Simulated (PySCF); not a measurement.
# C5H5ClF2: runs on many settings

Aim: see how C5H5ClF2 (`C#CCC(F)(F)CCl`) answers to the choice of functional, basis, grid and SCF options.

Computed with PySCF 2.14.0, with density-fitted response routines of our own, on a single molecule, in the gas phase or a continuum. Atoms count from 0, in the outputs and in this text.

1 further run of the same task is left out (for a known fault of the program).

## 1. The starting structure

13 atoms, charge 0, multiplicity 1; geometry from: GFN2-xTB.

Bonds of the start (Å): C0–C1 1.20, C1–C2 1.45, C2–C3 1.53, C3–F4 1.36, C3–F5 1.37, C3–C6 1.53, C6–Cl7 1.77, C0–H8 1.05, C2–H9 1.09, C2–H10 1.09, C6–H11 1.09, C6–H12 1.09.

## 2. TDDFT and polarisability: OPBE/IGLO-II

The job: settings as JSON, then the geometry in Å.

```
{"job": {"kind": "uv", "xc": "OPBE", "basis": "IGLO-II", "nstates": 12, "ntriplets": 0, "tda": true}, "charge": 0, "multiplicity": 1}
C      2.386820    -0.719999     0.525462
C      1.481184     0.060594     0.501835
C      0.375362     0.993626     0.441794
C     -0.676501     0.542081    -0.570714
F     -1.696798     1.443898    -0.592489
F     -0.158539     0.580466    -1.835772
C     -1.227935    -0.865902    -0.352624
Cl    -1.827570    -1.071196     1.304577
H      3.191760    -1.391104     0.562301
H     -0.104473     1.075471     1.419931
H      0.737519     1.980127     0.139164
H     -0.428506    -1.587856    -0.520603
H     -2.056713    -1.039720    -1.040590
```

Level: TDA OPBE/IGLO-II, vertical, gas phase, core orbitals frozen in the response.

Run with:

```bash
> OMP_NUM_THREADS=1 python probes_run.py task.json out
```

The driver reads the jobs from task.json and runs them one after another.

The program printed:

```text
coarse grid: 12328 points
cycle   1  E = -853.0788225461  dE =  9.117e-01  |g| = 8.520e-01  |ddm| = 3.097e+00
cycle   2  E = -852.8351815241  dE =  2.436e-01  |g| = 1.496e+00  |ddm| = 1.525e+00
cycle   3  E = -853.1916558974  dE = -3.565e-01  |g| = 2.369e-01  |ddm| = 1.018e+00
cycle   4  E = -853.1976405287  dE = -5.985e-03  |g| = 1.762e-01  |ddm| = 2.510e-01
cycle   5  E = -853.2045598922  dE = -6.919e-03  |g| = 5.967e-02  |ddm| = 1.217e-01
cycle   6  E = -853.2053762436  dE = -8.164e-04  |g| = 9.229e-03  |ddm| = 4.060e-02
cycle   7  E = -853.2053943213  dE = -1.808e-05  |g| = 3.615e-03  |ddm| = 1.009e-02
cycle   8  E = -853.2053969731  dE = -2.652e-06  |g| = 9.784e-04  |ddm| = 3.445e-03
final grid: 117856 points
cycle   9  E = -853.2199618921  dE = -5.081e-04  |g| = 2.913e-02  |ddm| = 6.335e-02
cycle  10  E = -853.2199065523  dE =  5.534e-05  |g| = 3.187e-02  |ddm| = 4.329e-02
cycle  11  E = -853.2200344263  dE = -1.279e-04  |g| = 8.986e-03  |ddm| = 2.803e-02
cycle  12  E = -853.2200479188  dE = -1.349e-05  |g| = 1.320e-03  |ddm| = 5.727e-03
cycle  13  E = -853.2200481507  dE = -2.319e-07  |g| = 8.719e-04  |ddm| = 1.469e-03
cycle  14  E = -853.2200483340  dE = -1.833e-07  |g| = 2.220e-04  |ddm| = 6.147e-04
cycle  15  E = -853.2200483453  dE = -1.136e-08  |g| = 5.670e-05  |ddm| = 1.631e-04
cycle  16  E = -853.2200483461  dE = -7.526e-10  |g| = 1.583e-05  |ddm| = 7.477e-05
converged SCF energy = -853.2200483461

Static polarisability (au): isotropic 62.344, principal 52.777 58.572 75.684

Singlet excitations
state   eV       nm        f      main configurations
  1   6.3987    193.8   0.00075   H-1->L 0.51, H->L 0.47
  2   6.4810    191.3   0.00997   H-1->L 0.45, H->L 0.45
  3   6.8587    180.8   0.00052   H->L+1 0.75, H-1->L+1 0.13
  4   7.0199    176.6   0.00237   H-2->L 0.35, H-1->L+1 0.19, H-1->L+2 0.17
  5   7.0504    175.9   0.00305   H-2->L 0.36, H-1->L+1 0.26, H->L+2 0.12
  6   7.0873    174.9   0.00427   H->L+2 0.47, H-1->L+2 0.21, H-3->L 0.10
  7   7.2058    172.1   0.00074   H-3->L 0.54, H-1->L+2 0.29, H-3->L+1 0.09
  8   7.3320    169.1   0.00081   H-2->L+1 0.60, H-2->L+2 0.32
  9   7.4959    165.4   0.00079   H-3->L+1 0.65, H-3->L+2 0.21, H-3->L 0.09
 10   7.5358    164.5   0.00016   H-2->L+2 0.61, H-2->L+1 0.20, H-2->L 0.15
 11   7.6084    163.0   0.01052   H-3->L+2 0.73, H-3->L+1 0.10, H-3->L 0.09
 12   7.9876    155.2   0.00459   H->L+3 0.94
```

Run time: 40 s. Hardware: 1 thread of Arm Neoverse V1, shared host; peak memory 0.7 GiB.

The orbitals next to the gap, with their largest atomic shares:

| orbital | eV | atoms |
| --- | --- | --- |
| HOMO−3 | -7.47 | Cl7 67 %, C1 9 %, C0 8 % |
| HOMO−2 | -7.33 | Cl7 86 %, C6 4 %, H11 4 % |
| HOMO−1 | -6.94 | C0 46 %, C1 37 %, H10 4 % |
| HOMO | -6.89 | C0 41 %, C1 32 %, Cl7 8 % |
| LUMO | -0.54 | Cl7 37 %, C6 25 %, C0 9 % |
| LUMO+1 | -0.09 | C0 33 %, C1 31 %, Cl7 8 % |
| LUMO+2 | 0.08 | C0 37 %, C1 36 %, H9 8 % |

With each of the 12 states as a Gaussian band of 0.4 eV half-width at 1/e, the curve within the window shown has maxima at 166 nm (ε 640) L/(mol cm). Beyond the last state computed it falls off for lack of states. The curve at chosen wavelengths:

nm, ε (L/mol/cm) and a bar:
```
      150        131 #####
      153        250 ###########
      155        343 ###############
      158        481 ######################
      160        557 ##########################
      163        626 #############################
      165        640 ##############################
      168        633 ##############################
      170        622 #############################
      173        605 ############################
      176        583 ###########################
      178        564 ##########################
      181        538 #########################
      183        527 ########################
      186        521 ########################
      188        519 ########################
      191        501 #######################
      194        453 #####################
      196        405 ###################
      199        318 ##############
      201        257 ###########
      204        173 #######
      206        127 #####
      209         75 ##
      211         51 #
      214         26
```

Leading natural transition orbitals of singlet state 11: the hole lies on Cl7 67 %; C0, C1 about 6 % each; the particle on C0, C1 about 20 % each; Cl7 18 %; C6 12 %.

Leading natural transition orbitals of singlet state 1: the hole lies on C0, C1 about 42 % each; the particle on Cl7 37 %; C6 24 %; C3 7 %.

Ground-state properties from the same run:

| property | computed |
| --- | --- |
| dipole moment (D) | 1.03 |
| polarisability (Å³) | 9.24 |
| HOMO–LUMO gap (eV) | 6.34 |
| −ε(HOMO) (eV) | 6.89 |

The fields below are evaluated on a grid from the run's orbitals.

Frontier orbitals at OPBE/IGLO-II, with the share of their density that lies nearest to each atom:

| orbital | energy (eV) | lies on |
| --- | --- | --- |
| HOMO | -6.89 | C0, C1 about 35 % each; Cl7 8 % |
| LUMO | -0.54 | Cl7 35 %; C6 23 %; C0, C1, C3 about 7 % each |

ELF in a plane through or near 8 of the atoms.

Values, 10 rows by 14 columns:
```
0.00 0.00 0.00 0.00 0.00 0.00 0.00 0.00 0.00 0.00 0.00 0.00 0.00 0.00
0.00 0.00 0.00 0.00 0.00 0.00 0.07 0.00 0.00 0.00 0.00 0.00 0.00 0.00
0.00 0.00 0.00 0.00 0.00 0.45 0.99 0.42 0.03 0.13 0.01 0.00 0.00 0.00
0.00 0.00 0.00 0.03 0.09 0.14 0.98 0.42 0.47 0.83 0.36 0.00 0.00 0.00
0.00 0.00 0.03 0.46 0.80 0.45 0.78 0.93 0.41 0.76 0.47 0.00 0.00 0.00
0.00 0.00 0.31 0.74 0.29 0.59 0.50 0.44 0.93 0.23 0.01 0.00 0.00 0.00
0.00 0.00 0.91 1.00 0.74 0.68 0.03 0.95 0.27 0.98 0.89 0.01 0.00 0.00
0.00 0.00 0.23 0.73 0.24 0.09 0.03 0.98 0.49 0.43 0.28 0.00 0.00 0.00
0.00 0.00 0.00 0.00 0.00 0.00 0.00 0.03 0.00 0.00 0.00 0.00 0.00 0.00
0.00 0.00 0.00 0.00 0.00 0.00 0.00 0.00 0.00 0.00 0.00 0.00 0.00 0.00
```
The map spans 11.9 Å across and 9.3 Å up, centred on the molecule. Atoms in the plane (x, y in Å): C0 (-2.5, -0.5), C1 (-1.5, 0.2), C3 (0.8, 0.5), F4 (1.9, 1.3), C6 (1.2, -1.0), H8 (-3.3, -1.1), H10 (-0.6, 2.0), H11 (0.4, -1.6).

On the surface of density 0.002 e/bohr³ the electrostatic potential runs from -0.64 V near C0 to 1.46 V near H8.

## 3. Spin-spin couplings: PW91/6-311G**

Settings changed since step 2:

```diff
@@ -1,2 +1,2 @@
-{"job": {"kind": "uv", "xc": "OPBE", "basis": "IGLO-II", "nstates": 12, "ntriplets": 0, "tda": true}, "charge": 0, "multiplicity": 1}
+{"job": {"kind": "j", "xc": "PW91", "basis": "6-311G**", "scf": {"conv": 0.1, "max_cycle": 54}}, "charge": 0, "multiplicity": 1}
 C      2.386820    -0.719999     0.525462
```

Method: PW91/6-311G** indirect spin-spin coupling, non-relativistic, gas phase.

The program printed:

```text
final grid: 117856 points
cycle   1  E = -853.1949404466  dE =  9.341e-01  |g| = 8.708e-01  |ddm| = 3.290e+00
cycle   2  E = -852.9110429351  dE =  2.839e-01  |g| = 1.591e+00  |ddm| = 2.820e+00
cycle   3  E = -853.3151643396  dE = -4.041e-01  |g| = 2.555e-01  |ddm| = 2.015e+00
cycle   4  E = -853.3240674271  dE = -8.903e-03  |g| = 1.686e-01  |ddm| = 3.345e-01
converged SCF energy = -853.3240674271

Indirect spin-spin couplings (Hz)
  i      j    bonds     total        FC       PSO       DSO        SD
  0 C    1 C    1    192.362   185.843     6.388     0.131         -
  0 C    2 C    2     10.605    10.904    -0.180    -0.120         -
  0 C    3 C    3      1.241     1.287    -0.029    -0.017         -
  0 C    4 F    4      1.622     2.395    -0.281    -0.313    -0.179
  0 C    8 H    1    235.104   235.329    -0.729     0.505         -
  0 C    9 H    3      1.868     1.625     0.626    -0.382         -
  0 C   10 H    3      1.694     1.478     0.611    -0.395         -
  1 C    2 C    1     61.265    62.563    -1.572     0.274         -
  1 C    3 C    2     -1.217    -1.209    -0.129     0.121         -
  1 C    4 F    3     10.001     9.785     0.291    -0.250     0.175
  1 C    5 F    3     -1.326    -1.591    -0.016     0.150     0.131
  1 C    6 C    3      0.471     0.460    -0.060     0.072         -
  1 C    8 H    2     49.448    45.462     5.116    -1.130         -
  1 C    9 H    2     -8.576    -8.611     0.002     0.033         -
  1 C   10 H    2     -8.166    -8.173    -0.000     0.007         -
  1 C   11 H    4      0.502     0.338    -0.305     0.469         -
  1 C   12 H    4      0.319     0.323     0.255    -0.258         -
  2 C    3 C    1     41.456    42.405    -1.337     0.389         -
  2 C    4 F    2     24.291    27.598    -3.876     0.129     0.440
  2 C    5 F    2     16.662    18.666    -3.031     0.100     0.927
  2 C    6 C    2      5.496     5.569    -0.131     0.058         -
  2 C    8 H    3      3.083     3.071     0.444    -0.433         -
  2 C    9 H    1    122.786   120.976     0.639     1.171         -
  2 C   10 H    1    122.538   120.742     0.664     1.132         -
  2 C   11 H    3      0.289     0.226    -0.028     0.091         -
  2 C   12 H    3      2.704     2.757     0.338    -0.391         -
  3 C    4 F    1   -327.624  -320.448   -19.428     1.307    10.946
  3 C    5 F    1   -318.108  -314.137   -16.937     1.297    11.669
  3 C    6 C    1     44.394    45.298    -1.304     0.399         -
  3 C    8 H    4     -1.991    -1.945     0.127    -0.172         -
  3 C    9 H    2     -3.636    -3.809    -0.193     0.366         -
  3 C   10 H    2     -7.718    -7.788    -0.215     0.286         -
  3 C   11 H    2     -0.630    -0.797    -0.195     0.361         -
  3 C   12 H    2     -5.426    -5.549    -0.166     0.290         -
  4 F    5 F    2    156.583   -18.951    95.267    -0.111    80.378
  4 F    6 C    2     22.018    22.084    -1.533     0.142     1.324
  4 F    8 H    5     -0.305     0.179     0.556    -1.104     0.064
  4 F    9 H    3     -0.134    -0.630     0.605     0.442    -0.551
  4 F   10 H    3      3.229     3.912    -0.443     0.282    -0.521
  4 F   11 H    3     18.505    19.692     0.773    -1.835    -0.125
  4 F   12 H    3      8.246     8.236    -0.027     0.539    -0.502
  5 F    6 C    2     24.587    29.433    -4.088     0.183    -0.941
  5 F    9 H    3     19.253    20.856     0.362    -1.853    -0.112
  5 F   10 H    3      7.608     7.978    -0.258     0.343    -0.456
  5 F   11 H    3      1.094     0.910     0.370     0.553    -0.739
  5 F   12 H    3      1.751     2.311    -0.261     0.242    -0.541
  6 C    9 H    3      0.440     0.379    -0.045     0.106         -
  6 C   10 H    3      3.049     3.082     0.343    -0.377         -
  6 C   11 H    1    137.331   136.161    -0.046     1.216         -
  6 C   12 H    1    138.848   137.718    -0.070     1.200         -
  8 H    9 H    4     -3.236    -3.077     1.254    -1.413         -
  8 H   10 H    4     -3.186    -2.993     1.255    -1.447         -
  8 H   12 H    6     -0.156     0.014     0.767    -0.937         -
  9 H   10 H    2    -14.032   -14.204     1.777    -1.605         -
  9 H   12 H    4     -0.571    -0.288     1.229    -1.512         -
 10 H   11 H    4     -0.415    -0.265     1.324    -1.474         -
 10 H   12 H    4      1.237     1.501     1.615    -1.879         -
 11 H   12 H    2     -9.678   -10.024     1.907    -1.561         -
```

It took 20 s on 1 thread of Arm Neoverse V1, shared host; peak memory 0.75 GiB.

The run ended normally, but its values are not to be used for the molecule: the SCF threshold of 0.1 Eh is far too loose.

## 4. NMR shieldings: PBE0/pcSseg-1

Settings changed since step 3:

```diff
@@ -1,2 +1,2 @@
-{"job": {"kind": "j", "xc": "PW91", "basis": "6-311G**", "scf": {"conv": 0.1, "max_cycle": 54}}, "charge": 0, "multiplicity": 1}
+{"job": {"kind": "nmr", "xc": "PBE0", "basis": "pcSseg-1", "pop": false, "scf": {"conv": 0.001, "guess": "random", "max_cycle": 97}}, "charge": 0, "multiplicity": 1}
 C      2.386820    -0.719999     0.525462
```

Level: GIAO PBE0/pcSseg-1 NMR shielding, non-relativistic, gas phase.

The program printed:

```text
start from random orthonormal orbitals
final grid: 117856 points
cycle   1  E = -691.2631627054  dE = -4.396e+02  |g| = 3.073e+01  |ddm| = 1.845e+03
cycle   2  E = -380.1928184562  dE =  3.111e+02  |g| = 2.878e+01  |ddm| = 1.133e+02
cycle   3  E = -773.4860424983  dE = -3.933e+02  |g| = 1.411e+01  |ddm| = 1.123e+02
cycle   4  E = -736.9302095573  dE =  3.656e+01  |g| = 1.157e+01  |ddm| = 7.044e+01
cycle   5  E = -764.6789784713  dE = -2.775e+01  |g| = 1.404e+01  |ddm| = 6.993e+01
cycle   6  E = -821.8367813245  dE = -5.716e+01  |g| = 8.121e+00  |ddm| = 2.947e+01
cycle   7  E = -837.8793363080  dE = -1.604e+01  |g| = 5.599e+00  |ddm| = 2.795e+01
cycle   8  E = -791.1914877915  dE =  4.669e+01  |g| = 1.201e+01  |ddm| = 2.140e+01
cycle   9  E = -849.8958862923  dE = -5.870e+01  |g| = 2.535e+00  |ddm| = 1.947e+01
cycle  10  E = -852.1245096142  dE = -2.229e+00  |g| = 1.690e+00  |ddm| = 5.360e+00
cycle  11  E = -852.6614435069  dE = -5.369e-01  |g| = 5.966e-01  |ddm| = 2.238e+00
cycle  12  E = -852.7045486487  dE = -4.311e-02  |g| = 3.454e-01  |ddm| = 8.133e-01
cycle  13  E = -852.7217303259  dE = -1.718e-02  |g| = 1.999e-01  |ddm| = 3.845e-01
cycle  14  E = -852.7296585614  dE = -7.928e-03  |g| = 7.277e-02  |ddm| = 1.531e-01
cycle  15  E = -852.7308387246  dE = -1.180e-03  |g| = 2.079e-02  |ddm| = 5.468e-02
cycle  16  E = -852.7309465607  dE = -1.078e-04  |g| = 9.094e-03  |ddm| = 3.558e-02
converged SCF energy = -852.7309465607

GIAO shielding tensors (ppm)
atom      isotropic    diamagn.    paramagn.     s11        s22        s33       span
  0 C      108.156     257.041    -148.885     30.788     35.884    257.796    227.007
  1 C      104.764     265.943    -161.179      8.408     12.264    293.620    285.211
  2 C      158.813     247.071     -88.258    141.231    157.369    177.840     36.609
  3 C       57.158     240.167    -183.009     48.770     52.525     70.179     21.409
  4 F      291.666     472.310    -180.644    203.788    319.096    352.114    148.325
  5 F      288.714     474.088    -185.375    194.275    324.937    346.928    152.654
  6 C      137.326     248.674    -111.348    114.418    136.326    161.234     46.816
  7 Cl     893.161    1146.007    -252.846    741.344    848.612   1089.526    348.182
  8 H       30.172      34.017      -3.846     24.627     24.937     40.952     16.325
  9 H       28.193      27.164       1.030     24.852     27.799     31.930      7.078
 10 H       28.804      26.549       2.255     23.926     28.065     34.421     10.495
 11 H       27.377      29.400      -2.023     23.847     26.055     32.230      8.384
 12 H       27.941      27.781       0.160     22.385     27.408     34.029     11.644
```

It took 31 s on 1 thread of Arm Neoverse V1, shared host; peak memory 0.84 GiB.

It converged, yet the result is unsound: the SCF threshold of 0.001 Eh is far too loose.

[end of part 1 of 2]
